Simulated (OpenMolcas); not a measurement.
# A workflow on GeS (germanium sulfide (GeS))

Wanted: a single-point energy (HF/ANO-S-MB), then the energy (CASSCF(2,2)/ANO-S-VTZP), then the energy (CASPT2(2,2)/ANO-S-VTZP) of GeS (germanium sulfide (GeS)). 

The results are computed with OpenMolcas 26.06.

**1. The system as given**

GeS: 2 atoms, total charge 0, spin state singlet. As SMILES, `[S+]#[Ge-]`. The bond length is the measured one.

Bond lengths: S1–Ge2 2.012 Å.

**2. The energy at HF/ANO-S-MB (run 1)**

coord.xyz

```xyz
2

S      0.000000     0.000000     0.000000
Ge     0.000000     0.000000     2.012086
```

step1.input

```
* GeS Hartree-Fock
&GATEWAY
Coord
coord.xyz
Basis
ANO-S-MB
Group
NoSym
&SEWARD
&SCF
PrOrbitals
0
```

Run with:

```sh
$ export MOLCAS_MEM=1860
$ pymolcas step1.input > step1.log
```

Log:

```text
--- Start Module: gateway ---
[...]
--- Stop Module: gateway /rc=_RC_ALL_IS_WELL_ ---
--- Start Module: seward ---
[...]
      Basis functions           27
--- Stop Module: seward /rc=_RC_ALL_IS_WELL_ ---
[...]
--- Start Module: scf ---
[...]
       Convergence after   9 Iterations
[...]
::    Total SCF energy                              -2472.8644680203
[...]
      Total spin, S                                     0.0000000000
[...]
      Total electronic charge=   48.000000
      Total            charge=   -0.000000
[...]
      Dipole Moment (debye):
      Origin of the operator (angstrom)=    0.0000    0.0000    1.4046
                   X= -2.2157E-15               Y= -1.2339E-15               Z=  2.7698E+00           Total=  2.7698E+00
      Quadrupole Moment (debye*angstrom):
[...]
--- Stop Module: scf /rc=_RC_ALL_IS_WELL_ ---
[...]
```

Run time: 2.2 s. Hardware: 1 thread of Arm Neoverse V1, shared host; peak memory 0.37 GiB.

**3. The energy at CASSCF(2,2)/ANO-S-VTZP (RICD fitting) (run 2)**

coord.xyz is that of step 2.

step2.inp

```
&GATEWAY
Coord=coord.xyz
Basis=ANO-S-MB
Group=NoSym
&SEWARD
&RASSCF
FileOrb=$CurrDir/step1.ScfOrb
Alter=1
1 25 27
Spin=1
Nactel=2 0 0
Inactive=23
Ras2=2
OrbListing=Nothing
>>> COPY $Project.RunFile RUNFIL1
>>> COPY $Project.RasOrb INPORB
&GATEWAY
Coord=coord.xyz
Basis=ANO-S-VTZP
Group=NoSym
RICD
&SEWARD
>>> COPY $Project.RunFile RUNFIL2
&EXPBAS
&RASSCF
FileOrb=$Project.ExpOrb
Spin=1
Nactel=2 0 0
Inactive=23
Ras2=2
OrbListing=Nothing
OrbAppear=Compact
```

Run with:

```sh
$ export MOLCAS_MEM=1860
$ pymolcas step2.inp > step2.log
```

Log:

```text
--- Start Module: gateway ---
[...]
--- Stop Module: gateway /rc=_RC_ALL_IS_WELL_ ---
[...]
      Basis functions           27
[...]
      Number of active orbitals                  2
[...]
      Spin quantum number                      0.0
[...]
      Active orbitals                            2
[...]
      Number of CSFs                             3
[...]
      Number of root(s) required                 1
[...]
      Convergence after  9 iterations
[...]
      printout of CI-coefficients larger than  0.05 for root  1
      energy=   -2472.871050
      conf/sym  11     Coeff  Weight
             1  20   0.99594 0.99189
             3  02  -0.09004 0.00811
      Natural orbitals and occupation numbers for root  1
      sym 1:   1.983787   0.016213
      ************************************************************************************************************************
      *                                                    Final results                                                     *
[...]
::    RASSCF root number  1 Total energy:  -2472.87104998
[...]
      Basis functions           63
[...]
--- Start Module: expbas ---
[...]
--- Stop Module: expbas /rc=_RC_ALL_IS_WELL_ ---
--- Start Module: rasscf ---
[...]
      Convergence after 18 iterations
[...]
      Natural orbitals and occupation numbers for root  1
      sym 1:   1.990158   0.009842
      ************************************************************************************************************************
      *                                                    Final results                                                     *
[...]
::    RASSCF root number  1 Total energy:  -2472.97829744
[...]
      Total electronic charge=   48.000000
      Total            charge=   -0.000000
[...]
      Dipole Moment (debye):
      Origin of the operator (angstrom)=    0.0000    0.0000    1.4046
                   X= -1.5205E-14               Y=  2.4517E-14               Z=  2.7294E+00           Total=  2.7294E+00
      Quadrupole Moment (debye*angstrom):
[...]
--- Stop Module: rasscf /rc=_RC_ALL_IS_WELL_ ---
[...]
```

Wall time 7.2 s (1 thread of Arm Neoverse V1, shared host); peak memory 0.37 GiB.

**4. A single-point energy at CASPT2(2,2)/ANO-S-VTZP (RICD fitting, ipea shift 0.25 Eh, pt2 variant SS) (run 3)**

coord.xyz is that of step 3.

step3.input

```
* GeS CASPT2
&GATEWAY
COORD=coord.xyz
BASIS=ANO-S-VTZP
GROUP=NoSym
RICD
&SEWARD
&RASSCF
FILEORB=$CurrDir/step2.RasOrb
SPIN=1
NACTEL=2 0 0
INACTIVE=23
RAS2=2
ORBLISTING=Nothing
ORBAPPEAR=Compact
&CASPT2
IMAGINARY=0.2
```

Run with:

```sh
$ export MOLCAS_MEM=1860
$ pymolcas step3.input > step3.log
```

Log:

```text
--- Start Module: gateway ---
[...]
--- Stop Module: gateway /rc=_RC_ALL_IS_WELL_ ---
[...]
      Basis functions           63
[...]
--- Start Module: rasscf ---
[...]
      Number of active orbitals                  2
[...]
      Spin quantum number                      0.0
[...]
      Active orbitals                            2
[...]
      Number of CSFs                             3
[...]
      Number of root(s) required                 1
[...]
      Convergence after  4 iterations
[...]
      printout of CI-coefficients larger than  0.05 for root  1
      energy=   -2472.978297
      conf/sym  11     Coeff  Weight
             1  20   0.99754 0.99508
             3  02  -0.07015 0.00492
      Natural orbitals and occupation numbers for root  1
      sym 1:   1.990158   0.009842
      ************************************************************************************************************************
      *                                                    Final results                                                     *
[...]
::    RASSCF root number  1 Total energy:  -2472.97829744
[...]
      Total electronic charge=   48.000000
      Total            charge=   -0.000000
[...]
      Dipole Moment (debye):
      Origin of the operator (angstrom)=    0.0000    0.0000    1.4046
                   X= -9.8566E-15               Y=  1.7337E-14               Z=  2.7294E+00           Total=  2.7294E+00
      Quadrupole Moment (debye*angstrom):
[...]
--- Stop Module: rasscf /rc=_RC_ALL_IS_WELL_ ---
[...]
--- Start Module: caspt2 ---
[...]
      E2 (Variational):          -0.2123752860
      Total energy:           -2473.1906727225
[...]
      Reference weight:           0.89244
[...]
::    CASPT2 Root  1     Total energy:  -2473.19067272
[...]
--- Stop Module: caspt2 /rc=_RC_ALL_IS_WELL_ ---
[...]
```

It took 4.2 s on 1 thread of Arm Neoverse V1, shared host; peak memory 0.14 GiB.

**5. Summary of results**

```
                                                     quantity           value
                             run 1, HF/ANO-S-MB: total energy  -2472.86447 Eh
                            run 1, HF/ANO-S-MB: dipole moment          2.77 D
                              run 1, HF/ANO-S-MB: HOMO energy       -10.58 eV
                              run 1, HF/ANO-S-MB: LUMO energy        -0.07 eV
                            run 1, HF/ANO-S-MB: HOMO–LUMO gap        10.51 eV
                  run 2, CASSCF(2,2)/ANO-S-VTZP: total energy  -2472.97830 Eh
run 2, CASSCF(2,2)/ANO-S-VTZP: dipole moment (CASSCF density)          2.73 D
                  run 3, CASPT2(2,2)/ANO-S-VTZP: total energy  -2473.19067 Eh
run 3, CASPT2(2,2)/ANO-S-VTZP: dipole moment (CASSCF density)          2.73 D
```
